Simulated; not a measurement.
# Ni3I: the cost of one run

Program: an electronic-structure code. Level of theory: DFT PBE, scalar-relativistic, plane waves, PAW. These are calculated values, not measurements.

## 1. The starting structure

Symmetry: I4/mmm, No. 139, tetragonal system. The conventional cell has a = 4.294 Å, b = 4.294 Å, c = 7.752 Å, α = 90.00°, β = 90.00°, γ = 90.00°. Around Pd (site symmetry -4m2) lie 4 I at 2.89 Å and 8 Pd at 2.89 to 3.04 Å. Around Pd (site symmetry 4/mmm) lie 8 Pd at 2.89 Å and 4 I at 3.04 Å. Around I (site symmetry 4/mmm) lie 12 Pd at 2.89 to 3.04 Å.

Coordinates:

```
Pd I
1.0
    -2.14695    2.14695    3.87591
     2.14695   -2.14695    3.87591
     2.14695    2.14695   -3.87591
Pd I
3 1
Direct
  0.75000 0.25000 0.50000
  0.25000 0.75000 0.50000
  0.50000 0.50000 0.00000
  0.00000 0.00000 0.00000
```

The structure comes from the Materials Project (structure only).

## 2. Substitution of an element, cell strained: Pd → Ni, first probe

The change: Ni takes all sites of Pd, and lengths are scaled by 0.951 as a first guess of the size; strain xx, yy, zz, yz, xz, xy = +1.2, +1.2, +1.2, +0.0, +0.0, +0.0 %.

The input, input.yaml:

```yaml
crystal:
  lattice:
    - [-2.0674889502, 2.0674889502, 3.7324599219]
    - [2.0674889502, -2.0674889502, 3.7324599219]
    - [2.0674889502, 2.0674889502, -3.7324599219]
  atoms:
    - { symbol: Ni, position: [0.75, 0.25, 0.5], spin: 2.0 }
    - { symbol: Ni, position: [0.25, 0.75, 0.5], spin: 2.0 }
    - { symbol: Ni, position: [0.5, 0.5, 0.0], spin: 2.0 }
    - { symbol: I, position: [0.0, 0.0, 0.0] }
basis:
  ecutwfc: 420
kpoints:
  mp_grid: { grid: [6, 6, 6] }
hamiltonian:
  xc: pbe
scf:
  occupations: { method: gaussian, width: 0.1 }
  lower_state_search: "off"
output:
  forces: true
  stress: true
  eigenvalues: true
  populations: true
magnetization:
  spin_polarized: true
```

What time and memory should one allow on 1 thread of an x86-64 CPU, shared host?

About 11 s, with a peak of 0.49 GiB.
